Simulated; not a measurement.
# Th3N4 (R-3m): a vacancy on Th and a vacancy on N, part 3 of 3

Aim: put a vacancy on Th and a vacancy on N into a supercell of Th3N4 (R-3m) with 28 atoms, relax the atoms and find what it costs and how the neighbours respond.

DFT PBEsol, scalar-relativistic, plane waves, PAW. Earlier steps stand in the parts before.

## (6) The output, continued: V_Th+V_N, charge +0, atoms relaxed at the host's cell

The log, continued:

```text
Per-site moments (μB) at R_I (Å): [(-8.095963562845884e-8, 1.01486024621749), (1.2114152785649986e-7, 0.942704525874748), (-2.99479805228888e-7, 0.942141871431735), (3.807010410695155e-8, 0.9746261688974633), (2.090988202951439e-8, 0.9577383272823217), (9.311518408666704e-10, 0.9428290635859277), (2.127406440411199e-9, 0.9430064707434346), (6.807467115716744e-8, 0.9325710653879379), (-3.27653042058312e-8, 0.9517740155518717), (4.452248330947027e-8, 0.9247672574258355), (1.0854889046038733e-8, 0.9247928320868273), (7.562728480423581e-7, 0.9417491671547423), (6.41359930476333e-7, 0.9247672574258355), (1.378842330500051e-6, 0.9463437042577613), (4.2343009645518985e-7, 0.9460337163815249), (7.303071840743904e-7, 0.9455809923461702), (5.784679956195296e-7, 0.9466366353262328), (1.1845948046826944e-6, 0.9430064707434346), (-2.0305997339580362e-7, 0.9428290635859277), (2.5023487723334905e-7, 1.021617777920567), (-1.4890297502684476e-6, 1.0088379874114113), (4.297515815278079e-6, 1.009515668489371), (4.308550519949594e-7, 1.0617505758248478), (1.396942119686161e-6, 0.942141871431735), (-2.6571971816838224e-6, 0.9790086810759479), (2.4726549483144048e-6, 0.9791265326207637)]
Free energy (F): -149333.069730 eV
Harris-Foulkes:  -149333.069730 eV  (|F-HF|=2.44e-8)
Internal energy: -149333.068158 eV  (E = F + TS)
E sigma→0 (E₀):  -149333.068944 eV
Entropy (-TS):   -0.001572 eV (-0.060 meV/atom)
Fermi energy:    12.432568 eV
--- Per-component energies (eV) ---
  E_band       = 192.973843
  E_kinetic    = 4460.916522
  E_local      = -8007.535845  (includes V_loc(G=0)·N_el)
  E_nonlocal   = 2455.809722
  E_hartree    = 2603.567886
  E_xc         = -5155.805656
  E_vxc        = -3117.279799  (∫ρ·V_xc dr)
  E_paw        = -132446.653503  (= ΣΔE_a)
  E_vpaw       = -806.075887  (= ΣTr[D̂ρ^β])
  E_aug_tail   = 0.001339  (compensation charges beyond the density's cutoff)
  E_ewald      = -13245.300720
  E_core_change = 1.932097  (= ΣΔE_core)
  E_smearing   = -0.001572  (= −TS)
  E_closure    = 0.000000  (closes the sum)
  Σ components = -149333.069730   (vs F -149333.069730, Δ=0.00e0)
--- Forces (eV/Å), atoms counted from 1 ---
  atom   1  Th    -0.00069379     0.02847594    -0.02665021
  atom   2  Th    -0.00746144    -0.00547909    -0.00708744
  atom   3  Th     0.00553534    -0.01458198     0.01928348
  atom   4  Th    -0.00085545     0.00187889    -0.00226943
  atom   5  Th     0.01011935    -0.00651727     0.00933140
  atom   6  Th    -0.01516347     0.00659143     0.00726036
  atom   7  Th     0.01901417     0.00123003     0.01190030
  atom   8  Th     0.00293387     0.00577792    -0.00573478
  atom   9  Th    -0.00172110    -0.01969645     0.00166620
  atom  10  Th    -0.00235450     0.00257799    -0.00161128
  atom  11  Th    -0.00019196     0.00535989     0.01511696
  atom  12  N     -0.00419167     0.02299381    -0.01070153
  atom  13  N     -0.00370972    -0.02760111    -0.00972978
  atom  14  N      0.00790339    -0.00083709    -0.00455217
  atom  15  N     -0.01223705    -0.00081930    -0.00132189
  atom  16  N      0.00091504    -0.01978793    -0.00831897
  atom  17  N      0.00042017     0.01825416    -0.01180175
  atom  18  N     -0.00450590     0.00503364    -0.01201940
  atom  19  N     -0.00291017    -0.00142907    -0.01630882
  atom  20  N      0.01325177     0.00261287     0.02195218
  atom  21  N     -0.00497006    -0.00179730     0.00852670
  atom  22  N      0.00531760    -0.00276874     0.00385328
  atom  23  N      0.00367814     0.00486547     0.00763938
  atom  24  N     -0.00635688    -0.00391685    -0.00832147
  atom  25  N      0.00477201    -0.00198085     0.01233598
  atom  26  N     -0.00650072     0.00157226     0.00764077
  max |Σ_I F_I| component: 7.81e-5 eV/Å
--- Band table (eV; the first three rows and the last of 16) ---
  k-point 0 ↑: bands = ["-25.3711", "-25.3048", "-25.1729", "-25.1294", "-25.0994", "-25.0885", "-25.0523", "-25.0431", "-24.9869", "-24.6249", "-24.5057", "-5.6807", "-5.5008", "-5.3738", "-5.3708", "-5.2904", "-5.1614", "-4.9658", "-4.8547", "-4.5738", "-4.4136", "-4.1949", "-4.0497", "-3.9493", "-3.5720", "-3.3812", "-3.3268", "-3.3073", "-3.2419", "-3.1630", "-3.1567", "-3.1186", "-3.0635", "-3.0628", "-3.0531", "-3.0190", "-2.9942", "-2.9912", "-2.9292", "-2.8639", "-2.8052", "-2.6188", "-2.5918", "-2.4462", "-0.2303", "-0.1680", "0.4596", "0.4897", "0.9642", "1.3853", "1.4610", "1.6900", "1.9571", "2.0312", "2.0323", "2.1848", "2.6469", "3.0587", "3.1836", "8.1193", "8.2858", "8.4348", "9.1582", "9.1724", "9.1836", "9.5127", "9.5233", "9.6106", "9.7113", "9.8010", "9.8725", "9.9193", "9.9970", "10.1403", "10.2053", "10.2104", "10.2502", "10.4285", "10.5796", "10.6238", "10.7422", "10.7593", "10.9076", "10.9160", "11.0410", "11.1258", "11.2880", "11.4121", "11.4342", "11.5956", "11.6444", "11.6863", "11.7249", "11.7409", "11.7805", "11.7861", "11.8986", "11.9373", "12.0220", "12.0983", "12.1095", "12.1697", "12.1859", "12.2443", "13.0514", "13.9802", "14.0439", "14.3266", "15.0398", "15.1290", "15.1336", "15.2831", "15.3672", "15.4267", "15.4585", "15.5593", "15.6191", "15.6724", "15.7533", "15.7999", "15.8516", "15.9288", "15.9518", "15.9641", "16.0099", "16.0515", "16.1773", "16.2035", "16.2399", "16.2639"]
  k-point 1 ↑: bands = ["-25.3693", "-25.3050", "-25.1643", "-25.1518", "-25.0887", "-25.0873", "-25.0533", "-25.0415", "-24.9877", "-24.6246", "-24.5056", "-5.6584", "-5.3963", "-5.3763", "-5.3121", "-5.2983", "-5.2521", "-5.1993", "-5.0322", "-4.5730", "-4.3378", "-3.9650", "-3.7282", "-3.5555", "-3.5081", "-3.4897", "-3.4392", "-3.4239", "-3.3391", "-3.3304", "-3.2661", "-3.1336", "-3.1305", "-3.1091", "-3.0894", "-2.9875", "-2.9817", "-2.9381", "-2.8998", "-2.8017", "-2.7371", "-2.6432", "-2.6195", "-2.6122", "-0.2279", "0.0416", "0.4061", "0.6959", "0.7803", "1.1080", "1.2707", "1.4582", "1.8646", "2.4106", "2.5364", "2.5714", "2.6542", "2.7458", "2.8745", "8.5867", "8.7113", "8.8500", "9.0031", "9.2813", "9.2839", "9.2933", "9.3193", "9.3735", "9.3982", "9.5520", "9.6107", "9.7485", "9.8387", "9.8749", "9.9233", "10.1141", "10.3048", "10.4054", "10.7350", "10.8483", "10.9244", "10.9600", "11.0953", "11.1350", "11.1659", "11.2750", "11.2865", "11.3146", "11.3994", "11.4098", "11.4573", "11.5579", "11.5937", "11.6503", "11.6793", "11.7214", "11.8223", "11.8674", "11.9707", "12.0532", "12.1178", "12.1582", "12.3009", "12.4738", "13.3559", "14.2769", "14.4603", "14.7389", "14.8196", "14.9393", "15.0583", "15.2063", "15.2431", "15.3495", "15.4743", "15.4904", "15.5206", "15.6107", "15.7371", "15.8036", "15.9622", "16.0457", "16.0605", "16.0976", "16.1283", "16.1660", "16.1734", "16.2209", "16.2501", "16.2647"]
  k-point 2 ↑: bands = ["-25.3659", "-25.3049", "-25.1617", "-25.1355", "-25.0964", "-25.0888", "-25.0521", "-25.0474", "-24.9946", "-24.6264", "-24.5070", "-5.5335", "-5.2006", "-5.1641", "-5.0741", "-4.9843", "-4.9282", "-4.9172", "-4.7571", "-4.6073", "-4.2353", "-4.2144", "-4.0795", "-3.9708", "-3.9659", "-3.8665", "-3.8591", "-3.5876", "-3.5291", "-3.4020", "-3.3345", "-3.2990", "-3.2615", "-3.2586", "-3.2265", "-3.1515", "-3.1159", "-3.0321", "-2.9319", "-2.8496", "-2.8061", "-2.6938", "-2.6698", "-2.5581", "0.8019", "0.8541", "0.9922", "1.1561", "1.4303", "1.4583", "1.5593", "1.6246", "1.6265", "2.0293", "2.2908", "2.3057", "2.4546", "2.4587", "2.5143", "8.8051", "8.8843", "8.9412", "8.9919", "9.2503", "9.3121", "9.4326", "9.6387", "9.7443", "9.7518", "9.8469", "9.9040", "9.9166", "9.9565", "10.0221", "10.0637", "10.1927", "10.2125", "10.2723", "10.3389", "10.4075", "10.5040", "10.6293", "10.6324", "10.7766", "10.8386", "10.9248", "10.9584", "10.9921", "11.1232", "11.1594", "11.3094", "11.4615", "11.5060", "11.6213", "11.6292", "11.7137", "11.7987", "11.8550", "11.8813", "12.0489", "12.0880", "12.1398", "12.2926", "12.3166", "13.2567", "14.2533", "14.6518", "14.7920", "14.9196", "14.9613", "15.0420", "15.1795", "15.2005", "15.2796", "15.4105", "15.4447", "15.7233", "15.7427", "15.7698", "15.8317", "15.8552", "15.9726", "15.9952", "16.0505", "16.0612", "16.0707", "16.1434", "16.1545", "16.2368", "16.3800"]
  k-point 7 ↓: bands = ["-25.3576", "-25.3162", "-25.1616", "-25.1154", "-25.1112", "-25.0806", "-25.0758", "-25.0398", "-24.9891", "-24.6262", "-24.5071", "-5.4821", "-5.1961", "-5.1760", "-5.0774", "-5.0139", "-4.9913", "-4.8268", "-4.6999", "-4.5716", "-4.4281", "-4.2193", "-4.1240", "-4.0611", "-3.9926", "-3.7888", "-3.7506", "-3.6828", "-3.5664", "-3.4109", "-3.3701", "-3.3375", "-3.2802", "-3.1950", "-3.1065", "-3.0739", "-3.0041", "-2.9648", "-2.9585", "-2.8880", "-2.8218", "-2.7414", "-2.6738", "-2.5453", "0.7782", "0.8616", "0.9327", "1.1485", "1.2933", "1.3846", "1.4370", "1.5680", "1.9508", "2.1055", "2.2116", "2.3598", "2.4324", "2.4810", "2.6048", "8.6940", "8.8420", "9.0445", "9.1056", "9.1583", "9.3848", "9.5220", "9.6007", "9.6043", "9.7366", "9.7572", "9.8515", "9.9070", "10.0338", "10.0572", "10.0790", "10.1343", "10.1867", "10.2808", "10.3634", "10.4103", "10.4895", "10.5737", "10.6253", "10.7234", "10.7315", "10.9515", "10.9949", "11.0903", "11.1434", "11.2193", "11.2912", "11.3934", "11.4876", "11.5915", "11.6925", "11.7572", "11.8060", "11.8583", "11.9967", "12.0218", "12.0808", "12.1558", "12.2559", "12.3716", "13.5662", "14.1646", "14.4942", "14.6694", "14.8119", "14.8539", "15.0182", "15.2022", "15.2491", "15.4397", "15.5026", "15.5170", "15.6975", "15.7301", "15.7667", "15.8277", "15.9037", "15.9130", "15.9798", "16.0161", "16.0465", "16.0791", "16.1485", "16.2135", "16.2626", "16.3286"]
--- Relaxed structure (6 steps of the walk, 6 accepted, 0 SCFs on fresh bases) ---
  F+E_penalty+E_count = -149333.06973007 eV   max|allowed force component| = 2.848e-2 eV/Å
  atoms:
    - { symbol: Th, position: [0.002653119892697041, 0.495455927149158, -2.561293781692283e-5] }
    - { symbol: Th, position: [0.491539335306113, -0.013777713469500002, -0.0051566100415515225] }
    - { symbol: Th, position: [0.0284222159795107, -0.014231317551836587, -0.005322388712913968] }
    - { symbol: Th, position: [0.27435858856949347, 0.28144060721803976, 0.6704355590445065] }
    - { symbol: Th, position: [0.7715348541939503, 0.27331760452145654, 0.6848416849011901] }
    - { symbol: Th, position: [0.2780582985326104, 0.7812502981023177, 0.6645758384253844] }
    - { symbol: Th, position: [0.7769684288775477, 0.7814887503888271, 0.664518608325504] }
    - { symbol: Th, position: [0.7292153477700296, 0.7091003483018982, 0.3334119927928766] }
    - { symbol: Th, position: [0.2232241807940068, 0.7272549448179422, 0.3272052794452201] }
    - { symbol: Th, position: [0.7219559535162853, 0.23103126220201003, 0.33794679154092355] }
    - { symbol: Th, position: [0.20983539636311188, 0.23080215540072946, 0.3377527964113649] }
    - { symbol: N, position: [0.37007095866686857, 0.37112146105641464, 0.3891381059207068] }
    - { symbol: N, position: [0.8643834854297283, 0.3610064811064206, 0.4109932689282085] }
    - { symbol: N, position: [0.36826349823200666, 0.8769599839849773, 0.3945045687528912] }
    - { symbol: N, position: [0.8611052353642823, 0.8773049860779268, 0.3942478470650838] }
    - { symbol: N, position: [0.6319809536471358, 0.6309176587287114, 0.6063069300765721] }
    - { symbol: N, position: [0.1308540610176958, 0.6455981435944911, 0.5934325090947111] }
    - { symbol: N, position: [0.639349745740671, 0.13417805136602148, 0.5969307879764995] }
    - { symbol: N, position: [0.13038609591777242, 0.1338654172529232, 0.596930381904689] }
    - { symbol: N, position: [0.12747072719278543, 0.10807188499676174, 0.13915572435883092] }
    - { symbol: N, position: [0.06294331201929418, 0.640769093664336, 0.14932153857138195] }
    - { symbol: N, position: [0.6473872535953421, 0.6409115496247308, 0.14953390111058665] }
    - { symbol: N, position: [0.8768887227042808, 0.8868638332719281, 0.8608138511246186] }
    - { symbol: N, position: [0.3585560604344653, 0.9272078560602122, 0.8564780317791569] }
    - { symbol: N, position: [0.936054795616079, 0.3363884074660413, 0.860593129476802] }
    - { symbol: N, position: [0.36719704642623335, 0.33683744096705853, 0.860673914664572] }
--- Löwdin populations: 26 sites ---
  site symbol       q [e]    m [muB]
     0     Th     11.2739    -0.0000
     1     Th     11.3527    -0.0000
     2     Th     11.3523    -0.0000
     3     Th     11.3028    -0.0000
     4     Th     11.2176     0.0000
     5     Th     11.2378    -0.0000
     6     Th     11.2378    -0.0000
     7     Th     11.3976    -0.0000
     8     Th     11.2391    -0.0000
     9     Th     11.3170    -0.0000
    10     Th     11.3164    -0.0000
    11      N      5.4501     0.0000
    12      N      5.3444     0.0000
    13      N      5.4347     0.0000
    14      N      5.4352     0.0000
    15      N      5.4389     0.0000
    16      N      5.4183     0.0000
    17      N      5.4035     0.0000
    18      N      5.4033    -0.0000
    19      N      5.5734     0.0000
    20      N      5.5690    -0.0000
    21      N      5.5695     0.0000
    22      N      5.6161     0.0000
    23      N      5.4645     0.0000
    24      N      5.5675    -0.0000
    25      N      5.5670     0.0000
  spilling = 0.002415 (of n_electrons = 207.000000)
```

Run time: 2 min. Hardware: 8 threads of Intel Xeon Platinum 8259CL at 2.50GHz (Skylake/Cascade Lake), shared host; peak memory 3 GiB.

The steps of the relaxation:

```
step  energy from step 1 (eV/cell)  largest force component (eV/Å)
   1                        0.0000                          2.4591
   2                       -2.3438                          0.9679
   3                       -3.0927                          0.7123
   4                       -3.1840                          0.5126
   5                       -3.3249                          0.0808
   6                       -3.3284                          0.0285
```

Step 1 is the start.

The largest move, 0.43 Å, is shared by several atoms, N26 among them.

It ends with free energy -149333.070 eV, no gap on the mesh, cell moment 0.00 μB.

Density in a lattice plane of the grid's cell (edges 7.71 and 10.02 Å, at 0.631 of the third edge), which holds N.

Ten even steps from ' ' (0.01 e/Å³) to '@' (3.55 e/Å³):
```
::..                            ..--
..                                ..
                                    
                                    
          ....              ....    
  ....    ..::..    ....    ..::..  
..--++--....::......==##==....::....
..==@@@@--..      ..==@@@@--..      
  ..==##--..        ..--++::        
    ......              ....        
      ....              ......      
      ::----..        ..--====::    
      ::====--..        --==--==..  
      ..--==--..        ..--====::  
....      ......    ........::::....
==**--              ::**++..      ..
++@@%%::            ::%%@@++..    ..
..++++::              --**==..      
......                  ............
::                            ..::--
```
Columns run along the first of these edges and rows up along the second, over one cell in 18 and 20 even steps from the bottom left corner. Atoms in the plane (fractional): N at (0.63, 0.61), N at (0.13, 0.59), N at (0.06, 0.15), N at (0.65, 0.15).

ELF in the same plane.

Ten even steps from ' ' (0.02) to '@' (0.84):
```
%%++..                        ::##%%
**==..                          ::++
....                              ..
        ..--::            ::--::    
..--..  --##%%==..::++--..--####==  
--%%%%==::##@@##::==%%%%++::##@@##::
++@@%%@@++==%%%%--**@@##@@++==%%%%--
++@@--++@@==::==::++@@--==@@==::==::
--%%@@%%@@##..    ::%%@@@@@@##..    
  ::++****==..      ..--++==--..    
..  ..--==::    ....  ::++**==..  ..
..  ==%%%%@@##..  ....**@@%%@@%%::  
    --@@%%%%@@**      ==@@**++@@##..
::::..++@@@@@@##....::..++@@@@@@##..
##%%++..==##%%++..==%%%%====####==--
@@%%@@**....::....**@@%%@@##::..::##
@@::**@@**..    ..**@@++::@@##....##
##@@@@@@##--      ==%%@@@@@@##::..::
--++%%%%##--      ..==##@@%%----++++
##--..----..          ::==--..==%%@@
```
Columns run along the first of these edges and rows up along the second, over one cell in 18 and 20 even steps from the bottom left corner. Atoms in the plane (fractional): N at (0.63, 0.61), N at (0.13, 0.59), N at (0.06, 0.15), N at (0.65, 0.15).

Both are smooth fields of the valence electrons: close to the nuclei they are not physical.

Outside the cores ELF peaks at 0.85 in the shell around N, 0.7 Å from N; 0.84 beside N, off the lines to its neighbours, 0.7 Å from N.

ELF in the plane through atom 10 (Th) and two of its nearest N neighbours, 7.2 Å on a side, that atom in the middle and its first bond to the right.

Ten even steps from ' ' (0.01) to '@' (0.85):
```
**--..      ......  ....--++****==....--######++--
++****++::..--++++==::......::::::..    ....::--++
%%%%@@@@**::++@@@@@@##++::..            ..::++%%@@
--  ==%%##==##@@%%##@@@@**--..          ::++%%@@%%
::  ::####--##%%::..##@@%%==..          ..--**@@@@
%%##%%@@**--##@@%%%%@@##==..        ........--++##
%%@@@@##--::++%%%%##++--====::....::====--......::
--====::....::--::==**%%@@@@%%==::++%%@@%%##==....
....          ..==%%%%==::**@@##==##@@%%%%@@%%++::
....          ::**@@##..    **##++%%##::::%%@@##==
              ..++%%@@++--++%%##==##@@%%%%@@%%==..
            ....::++##@@@@@@%%==::++%%%%##++----::
  ....    ....::....::--====::..  ..::::==**##%%%%
            ..::::....    ......    ..++%%%%++++@@
              ..........::======::..--%%@@++    ==
..::::::....        ..::==++****--....**@@##----%%
--******==::....    ..::--==++==--....::++%%@@@@@@
**%%@@%%##==::..    ....::----::..........--++++++
**@@@@@@%%##==::..  ..::::::........::----::......
```
Atoms in the plane (Å from the middle): Th (0.0, 0.0), N (-1.0, 2.0), N (2.2, 0.0).

## (7) The neighbours

| state | neighbours of the first change | largest move from the ideal sites (Å) | cell moment (μB) | gap on the mesh (eV) |
| --- | --- | --- | --- | --- |
| ideal sites | 5 N at 2.52 Å |  | 0.00 |  |
| charge 0 | 1 N at 2.84, 1 N at 2.88, 1 N at 2.89, 1 N at 2.91, 1 N at 2.92 Å | 0.41 | 0.00 | none |

## (8) Results

The summary covers parts 1 to 3.

```
                 quantity    value
formation energy, neutral  8.52 eV
    largest move, neutral   0.41 Å
```

In words: With atoms taken from and given to the elements' standard states, the neutral defect costs 8.52 eV; the elements can't all stand beside the host at once, so against the competing compounds the number would differ by their formation energies, and it holds no correction for gases. In the neutral cell the 5 nearest neighbours move out by 0.37 Å on average. A cell of 28 atoms is small: the defect feels its images, and no test of size was made. The electronic state reached may lie above the lowest one, which would shift these energies. Starting moments were lost in some runs. Spin–orbit coupling is left out.
